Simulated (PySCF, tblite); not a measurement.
**C₅H₆Br₂OSi: geometry, infrared bands and NMR shifts**

Aim: predict the infrared bands and NMR shifts of C₅H₆Br₂OSi (`CC(=O)[Si@@H](Br)C#CCBr`).

Computed with tblite 0.8.0 and PySCF 2.14.0, with density-fitted response routines of our own, on a single molecule in the gas phase. Atoms are numbered from 0 throughout.

## Step 1: The molecule as given

15 atoms, charge 0, multiplicity 1; geometry from: force field or distance geometry start.

Bonds of the start (Å): C0–C1 1.50, C1–O2 1.22, C1–Si3 1.89, Si3–Br4 2.24, Si3–C5 1.87, C5–C6 1.21, C6–C7 1.47, C7–Br8 1.95, C0–H9 1.10, C0–H10 1.09, C0–H11 1.09, Si3–H12 1.51, C7–H13 1.08, C7–H14 1.08.

## Step 2: Relaxing the molecule with GFN2-xTB

The job: settings as JSON, then the geometry in Å.

```
{"job": {"kind": "relax", "xc": "GFN2-xTB", "basis": "xTB"}, "charge": 0, "multiplicity": 1}
C     -1.698200    -0.587600    -1.376500
C     -2.164200    -0.713200     0.039000
O     -3.321000    -0.640400     0.406700
Si    -0.852300    -0.990300     1.375000
Br    -0.132500    -3.105800     1.264900
C      0.657400     0.096600     1.146500
C      1.625800     0.797700     0.966200
C      2.800000     1.646300     0.740600
Br     2.746700     2.369800    -1.066800
H     -2.587500    -0.545500    -2.025000
H     -1.137400     0.336000    -1.505900
H     -1.106900    -1.450700    -1.667700
H     -1.385600    -0.789000     2.770200
H      2.826700     2.494700     1.414900
H      3.724800     1.089300     0.819800
```

The run is started by

```
$ OMP_NUM_THREADS=1 python probes_run.py task.json out
```

This one command runs all jobs of the session in turn.

Output:

```text
step      E/eV     max force
  0    -753.10094    1.584
  1    -753.16126    0.931
  2    -753.17856    1.645
  3    -753.19679    0.616
  4    -753.20224    0.551
  5    -753.20629    0.143
  6    -753.20872    0.124
  7    -753.21000    0.120
  8    -753.21090    0.071
  9    -753.21153    0.064
 10    -753.21201    0.065
 11    -753.21243    0.063
 12    -753.21284    0.052
 13    -753.21323    0.057
 14    -753.21362    0.053
 15    -753.21403    0.062
 16    -753.21448    0.064
 17    -753.21497    0.050
 18    -753.21546    0.063
 19    -753.21589    0.055
 20    -753.21624    0.043
 21    -753.21658    0.052
 22    -753.21699    0.056
 23    -753.21752    0.063
 24    -753.21808    0.078
 25    -753.21850    0.057
 26    -753.21879    0.037
 27    -753.21909    0.043
 28    -753.21953    0.060
 29    -753.22004    0.074
 30    -753.22049    0.054
 31    -753.22082    0.044
 32    -753.22111    0.043
 33    -753.22139    0.044
 34    -753.22169    0.053
 35    -753.22200    0.051
 36    -753.22237    0.049
 37    -753.22277    0.055
 38    -753.22309    0.045
 39    -753.22327    0.039
 40    -753.22337    0.033
 41    -753.22348    0.030
 42    -753.22363    0.041
 43    -753.22379    0.035
 44    -753.22392    0.035
 45    -753.22405    0.038
 46    -753.22423    0.044
 47    -753.22448    0.058
 48    -753.22476    0.048
 49    -753.22500    0.041
 50    -753.22522    0.041
 51    -753.22547    0.039
 52    -753.22572    0.042
 53    -753.22596    0.033
 54    -753.22616    0.038
 55    -753.22638    0.045
 56    -753.22661    0.051
 57    -753.22682    0.039
 58    -753.22698    0.031
 59    -753.22712    0.031
 60    -753.22728    0.036
 61    -753.22741    0.036
 62    -753.22749    0.025
 63    -753.22755    0.022
 64    -753.22761    0.021
 65    -753.22771    0.041
 66    -753.22788    0.059
 67    -753.22809    0.060
 68    -753.22830    0.041
 69    -753.22848    0.031
 70    -753.22865    0.033
 71    -753.22881    0.043
 72    -753.22895    0.035
 73    -753.22907    0.027
 74    -753.22919    0.030
 75    -753.22934    0.042
 76    -753.22954    0.050
 77    -753.22970    0.037
 78    -753.22977    0.025
 79    -753.22980    0.028
 80    -753.22982    0.013
 81    -753.22984    0.008
```

Hardware: 1 thread of Arm Neoverse V2, shared host.

Along the way: (not every step is listed)

| step | energy from step 0 (eV) | largest force (eV/Å) |
| --- | --- | --- |
| 0 | 0.0000 | 1.5843 |
| 1 | -0.0603 | 0.9311 |
| 2 | -0.0776 | 1.6454 |
| 3 | -0.0958 | 0.6160 |
| 4 | -0.1013 | 0.5512 |
| 5 | -0.1053 | 0.1434 |
| 6 | -0.1078 | 0.1240 |
| 7 | -0.1091 | 0.1204 |
| 8 | -0.1100 | 0.0706 |
| 14 | -0.1127 | 0.0534 |
| 20 | -0.1153 | 0.0428 |
| 26 | -0.1178 | 0.0369 |
| 32 | -0.1202 | 0.0432 |
| 38 | -0.1221 | 0.0452 |
| 44 | -0.1230 | 0.0348 |
| 50 | -0.1243 | 0.0414 |
| 56 | -0.1257 | 0.0513 |
| 62 | -0.1265 | 0.0252 |
| 68 | -0.1274 | 0.0406 |
| 74 | -0.1282 | 0.0297 |
| 76 | -0.1286 | 0.0499 |
| 77 | -0.1288 | 0.0368 |
| 78 | -0.1288 | 0.0255 |
| 79 | -0.1289 | 0.0282 |
| 80 | -0.1289 | 0.0130 |
| 81 | -0.1289 | 0.0077 |

Close pairs (by a distance rule), those that changed most:

| bond | before (Å) | after (Å) | change (Å) |
| --- | --- | --- | --- |
| Si3–H12 | 1.507 | 1.449 | -0.058 |
| C1–Si3 | 1.893 | 1.929 | +0.036 |
| C7–Br8 | 1.948 | 1.982 | +0.035 |
| C6–C7 | 1.466 | 1.434 | -0.033 |
| Si3–C5 | 1.874 | 1.843 | -0.031 |
| C0–H9 | 1.101 | 1.088 | -0.014 |
| C1–O2 | 1.216 | 1.208 | -0.008 |
| C7–H14 | 1.082 | 1.090 | +0.008 |

The next job starts from the end point, and lists it.

## Step 3: Vibrational analysis with GFN2-xTB

The job: settings as JSON, then the geometry in Å.

```
{"job": {"kind": "ir", "xc": "GFN2-xTB", "basis": "xTB"}, "charge": 0, "multiplicity": 1}
C     -1.590781    -0.620602    -1.344878
C     -2.096737    -0.575846     0.065601
O     -3.224236    -0.260304     0.361386
Si    -0.853392    -1.013328     1.474089
Br    -0.101845    -3.089263     1.129866
C      0.606376     0.088506     1.248290
C      1.570757     0.777895     1.024908
C      2.680580     1.621534     0.690495
Br     2.409648     2.419401    -1.103826
H     -2.389519    -0.409824    -2.052443
H     -0.799279     0.120742    -1.454766
H     -1.158259    -1.598469    -1.552292
H     -1.444563    -0.964608     2.796542
H      2.776078     2.456890     1.384868
H      3.610759     1.055265     0.633936
```

Output:

```text
mode    cm-1     km/mol
  1      13.4      4.96
  2      24.2      5.05
  3      28.0      0.80
  4      51.0      2.71
  5      83.5      8.41
  6     101.7      9.89
  7     122.9      0.35
  8     186.6     15.36
  9     220.8     21.69
 10     270.6      9.08
 11     307.4      2.34
 12     365.6     40.28
 13     369.5     13.46
 14     422.6     13.07
 15     457.0     10.77
 16     561.1     38.36
 17     578.1     10.92
 18     612.1     88.17
 19     636.8    355.29
 20     650.3     71.38
 21     846.5      0.17
 22     950.9      0.62
 23     972.6      0.63
 24    1097.7      0.09
 25    1104.6     24.05
 26    1132.1     49.94
 27    1188.6     48.24
 28    1364.2     29.65
 29    1384.0      3.98
 30    1440.4     10.16
 31    1448.1     15.87
 32    1737.8    272.44
 33    2301.8     94.66
 34    2378.2    236.01
 35    2976.8      0.59
 36    2977.8      0.54
 37    3005.1      2.46
 38    3017.2      9.56
 39    3041.0     11.72
```

Hardware: 1 thread of Arm Neoverse V2, shared host.

The strongest bands and the atoms that carry them (share of the mass-weighted mode):

| cm⁻¹ | km/mol | atoms |
| --- | --- | --- |
| 612 | 88.2 | H12 42 %, C0 14 %, C1 10 %, Si3 10 % |
| 637 | 355.3 | H12 70 %, Si3 19 % |
| 650 | 71.4 | Si3 36 %, H12 15 %, C1 13 %, H9 10 % |
| 1132 | 49.9 | C1 50 %, H9 25 %, C0 19 % |
| 1189 | 48.2 | H14 39 %, H13 37 %, C7 21 % |
| 1738 | 272.4 | C1 59 %, O2 39 % |
| 2302 | 94.7 | C6 53 %, C5 46 % |
| 2378 | 236.0 | H12 97 % |

## Step 4: Shielding tensors: PBE0/pcSseg-1

Settings changed since step 3:

```diff
@@ -1,2 +1,2 @@
-{"job": {"kind": "ir", "xc": "GFN2-xTB", "basis": "xTB"}, "charge": 0, "multiplicity": 1}
+{"job": {"kind": "nmr", "xc": "PBE0", "basis": "pcSseg-1"}, "charge": 0, "multiplicity": 1}
 C     -1.590781    -0.620602    -1.344878
```

Level: GIAO PBE0/pcSseg-1 NMR shielding, non-relativistic, gas phase.

Output:

```text
coarse grid: 66992 points
cycle   1  E = -5705.3742038206  dE = -1.269e+00  |g| = 1.255e+00  |ddm| = 4.275e+00
cycle   2  E = -5704.8927747997  dE =  4.814e-01  |g| = 1.803e+00  |ddm| = 2.247e+00
cycle   3  E = -5705.4739280348  dE = -5.812e-01  |g| = 5.813e-01  |ddm| = 1.999e+00
cycle   4  E = -5705.5338984403  dE = -5.997e-02  |g| = 1.114e-01  |ddm| = 4.675e-01
cycle   5  E = -5705.5354322269  dE = -1.534e-03  |g| = 6.739e-02  |ddm| = 1.519e-01
cycle   6  E = -5705.5363390455  dE = -9.068e-04  |g| = 3.142e-02  |ddm| = 6.914e-02
cycle   7  E = -5705.5365858255  dE = -2.468e-04  |g| = 4.734e-03  |ddm| = 2.750e-02
cycle   8  E = -5705.5365905743  dE = -4.749e-06  |g| = 1.103e-03  |ddm| = 5.501e-03
final grid: 137560 points
cycle   9  E = -5705.5365889175  dE =  3.973e-07  |g| = 1.919e-03  |ddm| = 3.622e-03
cycle  10  E = -5705.5365867735  dE =  2.144e-06  |g| = 3.896e-03  |ddm| = 3.803e-03
cycle  11  E = -5705.5365895769  dE = -2.803e-06  |g| = 2.819e-04  |ddm| = 2.664e-03
cycle  12  E = -5705.5365895894  dE = -1.252e-08  |g| = 3.877e-05  |ddm| = 3.072e-04
cycle  13  E = -5705.5365895897  dE = -3.001e-10  |g| = 1.570e-05  |ddm| = 4.026e-05
converged SCF energy = -5705.5365895897

GIAO shielding tensors (ppm)
atom      isotropic    diamagn.    paramagn.     s11        s22        s33       span
  0 C      151.020     251.813    -100.793    122.320    142.038    188.702     66.382
  1 C      -48.654     255.098    -303.751   -125.146   -111.669     90.854    216.001
  2 O     -500.619     396.095    -896.714  -1336.469   -499.859    334.470   1670.940
  3 Si     402.744     879.770    -477.026    370.699    378.039    459.495     88.796
  4 Br    2634.421    3125.325    -490.905   2489.151   2540.064   2874.047    384.896
  5 C       91.092     260.800    -169.707     11.697     20.851    240.728    229.031
  6 C       72.298     270.566    -198.268    -31.321    -14.344    262.558    293.879
  7 C      155.836     251.117     -95.280    134.828    155.210    177.471     42.643
  8 Br    2077.632    3124.394   -1046.762   1358.519   1811.481   3062.896   1704.377
  9 H       29.549      28.915       0.634     26.589     27.213     34.845      8.255
 10 H       28.779      32.611      -3.831     23.956     29.396     32.986      9.030
 11 H       28.427      30.325      -1.899     24.092     29.883     31.306      7.214
 12 H       26.767      27.161      -0.395     22.500     24.479     33.321     10.821
 13 H       27.494      27.634      -0.139     20.422     26.847     35.213     14.791
 14 H       27.408      28.235      -0.827     20.709     26.776     34.740     14.031
```

Run time: 67 s. Hardware: 1 thread of Arm Neoverse V2, shared host; peak memory 1.1 GiB.

The references, computed at this level on geometries of the same kind, shield at (ppm): ¹H TMS 31.72, ¹³C TMS 186.9, ²⁹Si TMS 349.2, ¹⁷O H2O 336.1, ⁷⁹Br HBr 2622. Their shielding less the atom's gives the shift. The references are single molecules in the gas phase, so shifts against H2O, NH3, PH3, H3PO4 or CFCl3 are not on the usual liquid scales and can be off by tens of ppm. Atoms listed in one row are averaged.

```csv
atoms,environment,σ (ppm),δ (ppm),δ scaled to CDCl3
C1,carbonyl carbon,-48.7,235.6,228.0
C6,alkyne carbon,72.3,114.6,110.0
C5,alkyne carbon,91.1,95.8,91.6
C0,methyl carbon α to a carbonyl,151.0,35.9,33.1
C7,propargylic sp3 CH2 bonded to Br,155.8,31.1,13.6
H12,"hydrogen on a silicon bonded to 2 C, Br",26.77,4.95,–
H14,hydrogen on a propargylic sp3 CH2 bonded to Br,27.41,4.31,4.17
H13,hydrogen on a propargylic sp3 CH2 bonded to Br,27.49,4.22,4.09
"H9, H10, H11",hydrogen on a methyl carbon α to a carbonyl,28.92,2.80,2.74
O2,carbonyl oxygen,-500.6,836.7,–
Si3,"silicon bonded to 2 C, Br, H",402.7,-53.6,–
Br8,bromine bonded to C,2078,544,–
Br4,bromine bonded to Si,2634,-12,–
```

The scaled column applies a straight-line fit of computed shieldings to shifts measured in CDCl3, with any fitted terms for Cl, Br or S neighbours (root-mean-square error 0.16 ppm for H, 1.9 ppm for C).

Charges from the same density, by scheme (e):

```
atoms  Mulliken    IAO  Hirshfeld  ESP fit
   C0     -0.26  -0.48      -0.13    -0.52
   C1     -0.05   0.15       0.09     0.65
   O2     -0.33  -0.37      -0.21    -0.46
  Si3      0.89   0.82       0.36    -0.02
  Br4     -0.36  -0.25      -0.10    -0.11
   C5     -0.41  -0.36      -0.17    -0.18
   C6      0.08   0.01      -0.03     0.22
   C7     -0.21  -0.30      -0.03    -0.73
  Br8     -0.15  -0.05      -0.04    -0.02
```

Mayer bond orders: C0–C1 0.99, C1–O2 1.93, C1–Si3 0.82, Si3–Br4 0.91, Si3–C5 0.97, C5–C6 2.48, C6–C7 1.06, C7–Br8 1.05.

The fields below are evaluated on a grid from the run's orbitals.

Frontier orbitals at PBE0/pcSseg-1, with the share of their density that lies nearest to each atom:

| orbital | energy (eV) | lies on |
| --- | --- | --- |
| HOMO | -7.13 | O2 49 %; C1 13 %; Si3 10 % |
| LUMO | -1.94 | C1 18 %; O2 14 %; Br8 14 % |

ELF in a plane through or near 8 of the atoms.

Ten even steps from ' ' (0.00) to '@' (1.00):
```
                                                        
                                                        
                                                        
                              ..::..                    
                            ::**##**..                  
                  ::----::..::++%%##--                  
                ::++******##::::++  ::                  
              ..==**%%**..%%==**##..++..                
        ..::----##==++++%%++%%  ..##%%==::..            
        ::**==::@@==::%%****==::##%%**++==::            
        ..==..==**##++##**--    ::**##**--..            
          ::##%%++..        ::******##++..              
      ..--++++--++**::      @@@@@@==--##**::            
    ..++##%%--++==####--    @@@@@@##@@@@@@@@            
    ..++##%%::==::%%##==    ##@@**::@@@@@@@@            
      ::++####******==::            ++%%##::            
        ..::::::......                                  
                                                        
                                                        
                                                        
```
The map spans 12.7 Å across and 10.6 Å up, centred on the molecule. Atoms in the plane (x, y in Å): C0 (1.9, -1.3), Si3 (1.0, 1.5), C5 (-0.7, 0.9), C6 (-1.9, 0.5), C7 (-3.2, -0.1), Br8 (-3.0, -2.0), H9 (2.6, -2.0), H10 (0.9, -1.6).

On the surface of density 0.002 e/bohr³ the electrostatic potential runs from -1.38 V near O2 to 1.52 V near H13.

## Step 5: Summary of results

| quantity | value |
| --- | --- |
| strongest single infrared mode (GFN2-xTB) | 637 cm⁻¹, 355 km/mol |
| zero-point energy (GFN2-xTB) | 57.8 kcal/mol |
| ¹³C shifts against TMS (PBE0/pcSseg-1) | 235.6, 114.6, 95.8, 35.9, 31.1 ppm |
| ¹H shifts against TMS (PBE0/pcSseg-1, means over atoms taken as alike) | 4.95, 4.31, 4.22, 2.80 ppm |
| ¹⁷O shifts against H2O (PBE0/pcSseg-1) | 836.7 ppm |
| ²⁹Si shifts against TMS (PBE0/pcSseg-1) | -53.6 ppm |
| ⁷⁹Br shifts against HBr (PBE0/pcSseg-1) | 544, -12 ppm |
| surface potential, least and greatest | -1.38 V and 1.52 V |

In words: The optimisation took 81 steps and gained 0.129 eV; among the close pairs (by a distance rule), Si3–H12 changed most, from 1.507 to 1.449 Å. No mode is imaginary among the 39: a minimum at this level. The strongest single mode, at 637 cm⁻¹, moves mainly H12. GFN2-xTB is a fitted tight-binding method: band positions and strengths are rough. Its intensities can rank the bands wrongly. C7 stands next to heavy halogen, whose spin-orbit shielding this run leaves out, so the computed shift lies too far downfield, most of all for carbon beside Br or I. At PBE0/pcSseg-1, counted by nearest atom on the grid, the HOMO lies on O2 49 %; C1 13 %, the LUMO on C1 18 %; O2 14 %. Spin-orbit coupling is left out, which matters for shieldings and couplings at and beside the heavy atoms.
